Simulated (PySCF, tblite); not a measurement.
# CHAsNO+: diradical character

Aim: compute the diradical character of CHAsNO+ (`O=C=N[AsH+]`).

Computed with tblite 0.8.0 and PySCF 2.14.0 and routines of our own; the level stands in each step. Atoms count from 0.

## (1) The starting structure

5 atoms, charge 1, high-spin multiplicity 3; geometry from: distance geometry.

## (2) Optimising the geometry with GFN2-xTB, multiplicity 3

Job settings and geometry (Å):

```
{"job": {"kind": "relax", "method": "GFN2-xTB"}, "charge": 1, "multiplicity": 3}
As     1.570600    -0.558300    -0.183100
N     -0.256700    -0.931200    -0.187400
C     -1.181600    -0.056000    -0.092500
O     -2.073800     0.800500    -0.020100
H      1.941600     0.745000     0.612000
```

Launch:

```console
OMP_NUM_THREADS=1 python exch_run.py task.json out
```

The driver reads the jobs from task.json and runs them one after another.

The log of the run:

```text
step      E/eV     max force
  0    -309.82971    9.753
  1    -309.69314   21.827
  2    -310.63712    6.056
  3    -310.82598    2.070
  4    -310.92560    2.869
  5    -310.97225    1.337
  6    -311.04506    1.061
  7    -311.11627    2.329
  8    -311.19934    2.798
  9    -311.25225    2.117
 10    -311.31098    0.780
 11    -311.33723    0.489
 12    -311.36232    0.453
 13    -311.36819    0.385
 14    -311.37561    0.539
 15    -311.39037    0.581
 16    -311.40601    0.648
 17    -311.41847    0.511
 18    -311.43256    0.637
 19    -311.45753    0.688
 20    -311.47176    0.602
 21    -311.47872    0.397
 22    -311.48185    0.368
 23    -311.48285    0.170
 24    -311.48471    0.167
 25    -311.48592    0.130
 26    -311.48635    0.080
 27    -311.48660    0.092
 28    -311.48716    0.120
 29    -311.48813    0.145
 30    -311.48926    0.117
 31    -311.48988    0.050
 32    -311.49007    0.046
 33    -311.49012    0.058
 34    -311.49018    0.057
 35    -311.49023    0.039
 36    -311.49026    0.014
```

Along the way: (not every step is listed) (the energy doesn't fall at every step)

| step | energy from step 0 (eV) | largest force (eV/Å) |
| --- | --- | --- |
| 0 | 0.0000 | 9.7527 |
| 1 | 0.1366 | 21.8267 |
| 2 | -0.8074 | 6.0564 |
| 3 | -0.9963 | 2.0700 |
| 4 | -1.0959 | 2.8688 |
| 5 | -1.1425 | 1.3368 |
| 6 | -1.2154 | 1.0606 |
| 7 | -1.2866 | 2.3294 |
| 8 | -1.3696 | 2.7978 |
| 10 | -1.4813 | 0.7804 |
| 12 | -1.5326 | 0.4532 |
| 14 | -1.5459 | 0.5389 |
| 16 | -1.5763 | 0.6481 |
| 18 | -1.6029 | 0.6366 |
| 20 | -1.6421 | 0.6023 |
| 22 | -1.6521 | 0.3678 |
| 24 | -1.6550 | 0.1667 |
| 26 | -1.6566 | 0.0802 |
| 28 | -1.6575 | 0.1198 |
| 30 | -1.6596 | 0.1166 |
| 31 | -1.6602 | 0.0505 |
| 32 | -1.6604 | 0.0462 |
| 33 | -1.6604 | 0.0583 |
| 34 | -1.6605 | 0.0571 |
| 35 | -1.6605 | 0.0389 |
| 36 | -1.6606 | 0.0140 |

Close pairs (by a distance rule), those that changed most:

| bond | before (Å) | after (Å) | change (Å) |
| --- | --- | --- | --- |
| As0–N1 | 1.865 | 1.726 | -0.139 |
| C2–O3 | 1.239 | 1.136 | -0.103 |
| N1–C2 | 1.277 | 1.219 | -0.058 |
| As0–H4 | 1.571 | 1.538 | -0.033 |

The end geometry stands in the next job.

## (3) Relaxing the molecule at PBE0-D3(BJ)/def2-SVP, multiplicity 3

Job settings and geometry (Å):

```
{"job": {"kind": "geom", "xc": "PBE0", "basis": "def2-SVP", "d3": "d3bj", "grid": 1, "mult": 3}, "charge": 1, "multiplicity": 3}
As     1.510830    -0.764443    -0.159758
N     -0.065824    -0.073916    -0.031584
C     -1.267519     0.112587    -0.109923
O     -2.381087     0.333037    -0.157401
H      2.220943     0.398440     0.553194
```

The log of the run:

```text
step   0  E = -2403.31286087  max force = 0.026617
step   1  E = -2403.31436361  max force = 0.006293
step   2  E = -2403.31445560  max force = 0.001995
step   3  E = -2403.31459632  max force = 0.008189
step   4  E = -2403.31464342  max force = 0.006704
step   5  E = -2403.31466836  max force = 0.001309
step   6  E = -2403.31466963  max force = 0.000077
optimisation converged
```

Wall time 33 s (1 thread of Arm Neoverse N1, shared host); peak memory 0.33 GiB.

Relaxation path:

| step | energy from step 0 (eV) | largest force component (eV/Å) |
| --- | --- | --- |
| 0 | 0.0000 | 1.3687 |
| 1 | -0.0409 | 0.3236 |
| 2 | -0.0434 | 0.1026 |
| 3 | -0.0472 | 0.4211 |
| 4 | -0.0485 | 0.3447 |
| 5 | -0.0492 | 0.0673 |
| 6 | -0.0492 | 0.0040 |

Close pairs (by a distance rule), those that changed most:

| bond | before (Å) | after (Å) | change (Å) |
| --- | --- | --- | --- |
| As0–N1 | 1.726 | 1.758 | +0.032 |
| C2–O3 | 1.136 | 1.147 | +0.011 |
| N1–C2 | 1.219 | 1.228 | +0.009 |
| As0–H4 | 1.538 | 1.541 | +0.003 |

The final coordinates are the input of the step that follows.

| at the end point | value |
| --- | --- |
| point group (found at 0.08 Å tolerance) | Cs |
| ⟨S²⟩ | 2.010 |

## (4) Optimising the geometry at PBE0-D3(BJ)/def2-SVP, multiplicity 1 (broken symmetry allowed)

Job settings and geometry (Å):

```
{"job": {"kind": "geom", "xc": "PBE0", "basis": "def2-SVP", "d3": "d3bj", "grid": 1, "mult": 1, "from_first": true, "bs": true}, "charge": 1, "multiplicity": 1}
As     1.485101    -0.722128    -0.135537
N     -0.092918     0.036012     0.021754
C     -1.309873     0.118133    -0.117952
O     -2.445008     0.244848    -0.222615
H      2.380042     0.328841     0.548878
```

The log of the run:

```text
step   0  E = -2403.36765009  max force = 0.026039
step   1  E = -2403.36952699  max force = 0.007006
step   2  E = -2403.37011547  max force = 0.001997
step   3  E = -2403.37013706  max force = 0.001429
step   4  E = -2403.37020475  max force = 0.002181
step   5  E = -2403.37024680  max force = 0.002514
step   6  E = -2403.37027122  max force = 0.001245
step   7  E = -2403.37027697  max force = 0.000176
optimisation converged
```

Wall time 40 s (1 thread of Arm Neoverse N1, shared host); peak memory 0.36 GiB.

The steps of the relaxation:

| step | energy from step 0 (eV) | largest force component (eV/Å) |
| --- | --- | --- |
| 0 | 0.0000 | 1.3390 |
| 1 | -0.0511 | 0.3603 |
| 2 | -0.0671 | 0.1027 |
| 3 | -0.0677 | 0.0735 |
| 4 | -0.0695 | 0.1122 |
| 5 | -0.0707 | 0.1293 |
| 6 | -0.0713 | 0.0640 |
| 7 | -0.0715 | 0.0091 |

Distances of close pairs at the start and the end, largest changes first:

| bond | before (Å) | after (Å) | change (Å) |
| --- | --- | --- | --- |
| As0–N1 | 1.758 | 1.734 | -0.024 |
| N1–C2 | 1.228 | 1.236 | +0.008 |
| As0–H4 | 1.541 | 1.534 | -0.007 |
| C2–O3 | 1.147 | 1.142 | -0.005 |

Final coordinates:

| atom | x (Å) | y (Å) | z (Å) |
| --- | --- | --- | --- |
| As0 | 1.4526 | -0.7531 | -0.1450 |
| N1 | -0.0454 | 0.0956 | 0.0617 |
| C2 | -1.2675 | 0.1151 | -0.1231 |
| O3 | -2.3978 | 0.2117 | -0.2534 |
| H4 | 2.2754 | 0.3365 | 0.5542 |

| at the end point | value |
| --- | --- |
| point group (found at 0.08 Å tolerance) | Cs |
| ⟨S²⟩ | 0.000 |

## (5) Diradical character: CASSCF and SC-NEVPT2/def2-SVP (2,2), geometry of multiplicity 3

Job settings and geometry (Å):

```
{"job": {"kind": "cas", "basis": "def2-SVP", "active": "magnetic"}, "charge": 1, "high_spin_multiplicity": 3}
As     1.485101    -0.722128    -0.135537
N     -0.092918     0.036012     0.021754
C     -1.309873     0.118133    -0.117952
O     -2.445008     0.244848    -0.222615
H      2.380042     0.328841     0.548878
```

Level: CASSCF and SC-NEVPT2/def2-SVP spin states, gas phase.

The log of the run:

```text
start orbitals: natural orbitals of the high-spin HF determinant (converged)
active space: 2 electrons in 2 orbitals, 26 closed; orbitals optimised for multiplicities 3 1
macro   0  E = -2401.2104151243  dE =  0.000e+00  |g| = 1.652e-01
macro   1  E = -2401.2145126653  dE = -4.098e-03  |g| = 8.442e-02
macro   2  E = -2401.2163765393  dE = -1.864e-03  |g| = 4.883e-02
macro   3  E = -2401.2170516733  dE = -6.751e-04  |g| = 3.129e-02
macro   4  E = -2401.2172501166  dE = -1.984e-04  |g| = 1.831e-02
macro   5  E = -2401.2173046980  dE = -5.458e-05  |g| = 9.160e-03
macro   6  E = -2401.2173172349  dE = -1.254e-05  |g| = 3.650e-03
macro   7  E = -2401.2173196037  dE = -2.369e-06  |g| = 1.441e-03
macro   8  E = -2401.2173201227  dE = -5.189e-07  |g| = 7.723e-04
macro   9  E = -2401.2173202023  dE = -7.969e-08  |g| = 3.426e-04
macro  10  E = -2401.2173202171  dE = -1.471e-08  |g| = 1.309e-04
CASSCF converged, mean energy = -2401.2173202171
2S+1 = 3  root 0  E(CAS) = -2401.18795954  E(NEVPT2) = -2401.84868213  occupations 1.000 1.000
2S+1 = 1  root 0  E(CAS) = -2401.24668090  E(NEVPT2) = -2401.91001874  occupations 1.953 0.047
2S+1 = 1  root 1  E(CAS) = -2401.10340330  E(NEVPT2) = -2401.80817095  occupations 1.000 1.000
2S+1 = 1  root 2  E(CAS) = -2400.96748682  E(NEVPT2) = -2401.67231422  occupations 1.953 0.047
D(spin-spin) = -0.2018 cm-1, E/D = 0.327
D(spin-orbit) = -9.0523 cm-1, D(total) = -8.8541 cm-1, E/D = 0.008
```

Wall time 4.2 s (1 thread of Arm Neoverse N1, shared host); peak memory 0.33 GiB.

From this job:

| quantity | value |
| --- | --- |
| low less high spin (NEVPT2) | -38.5 kcal/mol |
| diradical index y0 | 0.05 |
| zero-field D | -8.854 cm⁻¹ |

Mulliken spin populations of the high-spin state:

| atom | value (e) |
| --- | --- |
| As0 | 1.62 |
| N1 | 0.16 |
| C2 | 0.04 |
| O3 | 0.04 |
| H4 | 0.14 |

## (6) Diradical character: CASSCF and SC-NEVPT2/def2-SVP (4,4), geometry of multiplicity 3

Job settings and geometry (Å):

```
{"job": {"kind": "cas", "basis": "def2-SVP", "active": "natural", "max": 8, "thr": 0.006, "orbitals": "average"}, "charge": 1, "high_spin_multiplicity": 3}
As     1.485101    -0.722128    -0.135537
N     -0.092918     0.036012     0.021754
C     -1.309873     0.118133    -0.117952
O     -2.445008     0.244848    -0.222615
H      2.380042     0.328841     0.548878
```

With the program's defaults for keys left out, this is: CASSCF and SC-NEVPT2/def2-SVP spin states, gas phase.

The log of the run:

```text
start orbitals: natural orbitals of the high-spin HF determinant (converged)
active space: 4 electrons in 4 orbitals, 25 closed; orbitals optimised for multiplicities 3 1
macro   0  E = -2401.2182943093  dE =  0.000e+00  |g| = 1.614e-01
macro   1  E = -2401.2246493608  dE = -6.355e-03  |g| = 8.145e-02
macro   2  E = -2401.2310587816  dE = -6.409e-03  |g| = 2.055e-01
macro   3  E = -2401.2362609595  dE = -5.202e-03  |g| = 1.010e-01
macro   4  E = -2401.2377734278  dE = -1.512e-03  |g| = 6.200e-02
macro   5  E = -2401.2391634425  dE = -1.390e-03  |g| = 4.357e-02
macro   6  E = -2401.2393432857  dE = -1.798e-04  |g| = 2.036e-02
macro   7  E = -2401.2394763111  dE = -1.330e-04  |g| = 1.072e-02
macro   8  E = -2401.2395099597  dE = -3.365e-05  |g| = 7.915e-03
macro   9  E = -2401.2395188511  dE = -8.891e-06  |g| = 3.987e-03
macro  10  E = -2401.2395217572  dE = -2.906e-06  |g| = 3.045e-03
macro  11  E = -2401.2395234445  dE = -1.687e-06  |g| = 1.213e-03
macro  12  E = -2401.2395237166  dE = -2.721e-07  |g| = 1.059e-03
macro  13  E = -2401.2395240872  dE = -3.707e-07  |g| = 4.864e-04
macro  14  E = -2401.2395243074  dE = -2.202e-07  |g| = 4.724e-04
macro  15  E = -2401.2395244046  dE = -9.720e-08  |g| = 2.269e-04
CASSCF converged, mean energy = -2401.2395244046
2S+1 = 3  root 0  E(CAS) = -2401.21193301  E(NEVPT2) = -2401.84511512  occupations 1.961 1.001 1.000 0.037
2S+1 = 3  root 1  E(CAS) = -2400.94909867  E(NEVPT2) = -2401.69827730  occupations 1.932 1.010 1.000 0.058
2S+1 = 1  root 0  E(CAS) = -2401.26711580  E(NEVPT2) = -2401.90400731  occupations 1.967 1.951 0.047 0.035
2S+1 = 1  root 1  E(CAS) = -2401.13192579  E(NEVPT2) = -2401.80665705  occupations 1.959 1.002 1.000 0.039
2S+1 = 1  root 2  E(CAS) = -2401.00035555  E(NEVPT2) = -2401.67552961  occupations 1.955 1.949 0.072 0.024
D(spin-spin) = 0.1956 cm-1, E/D = 0.331
D(spin-orbit) = -9.4586 cm-1, D(total) = -9.2645 cm-1, E/D = 0.008
```

Wall time 2.7 s (1 thread of Arm Neoverse N1, shared host); peak memory 0.33 GiB.

From this job:

| quantity | value |
| --- | --- |
| low less high spin (NEVPT2) | -37.0 kcal/mol |
| diradical index y0 | 0.05 |
| zero-field D | -9.264 cm⁻¹ |

## (7) Diradical character: HF/def2-SVP, geometry of multiplicity 3

Job settings and geometry (Å):

```
{"job": {"kind": "bs", "xc": "HF", "basis": "def2-SVP", "rks": true, "grid": 1}, "charge": 1, "high_spin_multiplicity": 3}
As     1.485101    -0.722128    -0.135537
N     -0.092918     0.036012     0.021754
C     -1.309873     0.118133    -0.117952
O     -2.445008     0.244848    -0.222615
H      2.380042     0.328841     0.548878
```

With the program's defaults for keys left out, this is: HF/def2-SVP high-spin, broken-symmetry and restricted single points, gas phase.

The log of the run:

```text
high-spin state, multiplicity 3
final grid: 51856 points
cycle   1  E = -2401.0268720490  dE =  3.963e-01  |g| = 5.396e-01  |ddm| = 1.983e+00
cycle   2  E = -2401.1073890818  dE = -8.052e-02  |g| = 4.650e-01  |ddm| = 7.511e-01
cycle   3  E = -2401.1916993530  dE = -8.431e-02  |g| = 7.436e-02  |ddm| = 3.282e-01
cycle   4  E = -2401.1962138929  dE = -4.515e-03  |g| = 2.970e-02  |ddm| = 9.741e-02
cycle   5  E = -2401.1973995365  dE = -1.186e-03  |g| = 1.296e-02  |ddm| = 5.398e-02
cycle   6  E = -2401.1977663866  dE = -3.669e-04  |g| = 7.928e-03  |ddm| = 3.060e-02
cycle   7  E = -2401.1979247157  dE = -1.583e-04  |g| = 4.903e-03  |ddm| = 2.082e-02
cycle   8  E = -2401.1979963181  dE = -7.160e-05  |g| = 2.999e-03  |ddm| = 1.419e-02
cycle   9  E = -2401.1980356258  dE = -3.931e-05  |g| = 1.451e-03  |ddm| = 1.374e-02
cycle  10  E = -2401.1980443515  dE = -8.726e-06  |g| = 7.169e-04  |ddm| = 6.457e-03
cycle  11  E = -2401.1980463434  dE = -1.992e-06  |g| = 3.532e-04  |ddm| = 3.338e-03
cycle  12  E = -2401.1980466581  dE = -3.147e-07  |g| = 2.191e-04  |ddm| = 9.917e-04
cycle  13  E = -2401.1980467845  dE = -1.264e-07  |g| = 1.504e-04  |ddm| = 5.853e-04
cycle  14  E = -2401.1980468592  dE = -7.470e-08  |g| = 1.030e-04  |ddm| = 5.297e-04
cycle  15  E = -2401.1980468957  dE = -3.653e-08  |g| = 7.139e-05  |ddm| = 3.687e-04
cycle  16  E = -2401.1980469240  dE = -2.825e-08  |g| = 5.751e-05  |ddm| = 3.713e-04
cycle  17  E = -2401.1980469442  dE = -2.026e-08  |g| = 4.808e-05  |ddm| = 3.006e-04
cycle  18  E = -2401.1980469625  dE = -1.828e-08  |g| = 4.256e-05  |ddm| = 3.092e-04
cycle  19  E = -2401.1980469894  dE = -2.688e-08  |g| = 2.507e-05  |ddm| = 6.289e-04
cycle  20  E = -2401.1980470000  dE = -1.064e-08  |g| = 1.409e-05  |ddm| = 4.346e-04
cycle  21  E = -2401.1980470029  dE = -2.879e-09  |g| = 5.401e-06  |ddm| = 3.283e-04
converged SCF energy = -2401.1980470029

broken-symmetry state, M_S = 0, start: spins of the second site flipped
final grid: 25288 points
cycle   1  E = -2401.2078172933  dE = -4.185e-02  |g| = 7.275e-02  |ddm| = 3.082e-01
cycle   2  E = -2401.2236750143  dE = -1.586e-02  |g| = 4.496e-02  |ddm| = 1.873e-01
cycle   3  E = -2401.2318242977  dE = -8.149e-03  |g| = 3.255e-02  |ddm| = 1.438e-01
cycle   4  E = -2401.2368554827  dE = -5.031e-03  |g| = 2.149e-02  |ddm| = 1.398e-01
cycle   5  E = -2401.2393923770  dE = -2.537e-03  |g| = 1.387e-02  |ddm| = 1.132e-01
cycle   6  E = -2401.2406282367  dE = -1.236e-03  |g| = 8.884e-03  |ddm| = 9.159e-02
cycle   7  E = -2401.2412833008  dE = -6.551e-04  |g| = 6.313e-03  |ddm| = 7.678e-02
cycle   8  E = -2401.2417037924  dE = -4.205e-04  |g| = 4.037e-03  |ddm| = 7.672e-02
cycle   9  E = -2401.2419502416  dE = -2.464e-04  |g| = 2.358e-03  |ddm| = 7.872e-02
cycle  10  E = -2401.2420471889  dE = -9.695e-05  |g| = 1.382e-03  |ddm| = 5.702e-02
cycle  11  E = -2401.2420880079  dE = -4.082e-05  |g| = 8.532e-04  |ddm| = 4.100e-02
cycle  12  E = -2401.2421071343  dE = -1.913e-05  |g| = 6.041e-04  |ddm| = 2.966e-02
cycle  13  E = -2401.2421196445  dE = -1.251e-05  |g| = 4.063e-04  |ddm| = 2.888e-02
cycle  14  E = -2401.2421272382  dE = -7.594e-06  |g| = 2.910e-04  |ddm| = 2.675e-02
cycle  15  E = -2401.2421305362  dE = -3.298e-06  |g| = 2.163e-04  |ddm| = 1.717e-02
cycle  16  E = -2401.2421333976  dE = -2.861e-06  |g| = 1.521e-04  |ddm| = 2.297e-02
cycle  17  E = -2401.2421347856  dE = -1.388e-06  |g| = 9.734e-05  |ddm| = 2.440e-02
cycle  18  E = -2401.2421348919  dE = -1.063e-07  |g| = 6.209e-05  |ddm| = 1.361e-02
cycle  19  E = -2401.2421348261  dE =  6.578e-08  |g| = 3.140e-05  |ddm| = 4.648e-03
cycle  20  E = -2401.2421348942  dE = -6.814e-08  |g| = 2.554e-05  |ddm| = 4.041e-03
cycle  21  E = -2401.2421349168  dE = -2.253e-08  |g| = 1.698e-05  |ddm| = 2.723e-03
cycle  22  E = -2401.2421349212  dE = -4.464e-09  |g| = 1.070e-05  |ddm| = 1.075e-03
converged SCF energy = -2401.2421349212

<S^2> high spin = 2.0437, broken symmetry = 0.0000
E(HS) - E(BS) = 9676.18 cm-1
J_noodleman = -9676.18 cm-1
J_unprojected = -4838.09 cm-1
J_yamaguchi = -4734.74 cm-1

restricted closed-shell singlet
final grid: 25288 points
cycle   1  E = -2401.2382560265  dE = -1.069e-02  |g| = 1.006e-01  |ddm| = 2.710e-01
cycle   2  E = -2401.2405684243  dE = -2.312e-03  |g| = 6.346e-02  |ddm| = 1.332e-01
cycle   3  E = -2401.2416756308  dE = -1.107e-03  |g| = 1.917e-02  |ddm| = 5.221e-02
cycle   4  E = -2401.2419937538  dE = -3.181e-04  |g| = 1.150e-02  |ddm| = 3.484e-02
cycle   5  E = -2401.2421169935  dE = -1.232e-04  |g| = 3.646e-03  |ddm| = 2.899e-02
cycle   6  E = -2401.2421320036  dE = -1.501e-05  |g| = 1.717e-03  |ddm| = 1.022e-02
cycle   7  E = -2401.2421347425  dE = -2.739e-06  |g| = 4.432e-04  |ddm| = 5.066e-03
cycle   8  E = -2401.2421348934  dE = -1.509e-07  |g| = 1.880e-04  |ddm| = 9.349e-04
cycle   9  E = -2401.2421349185  dE = -2.506e-08  |g| = 5.995e-05  |ddm| = 3.909e-04
cycle  10  E = -2401.2421349226  dE = -4.140e-09  |g| = 2.034e-05  |ddm| = 1.654e-04
converged SCF energy = -2401.2421349226
```

It took 2.5 s on 1 thread of Arm Neoverse N1, shared host; peak memory 0.33 GiB.

The broken-symmetry state collapsed to a closed shell, so its J has no meaning.

Key values:

| quantity | value |
| --- | --- |
| closed shell less high spin | -27.7 kcal/mol |

[end of part 1 of 4]
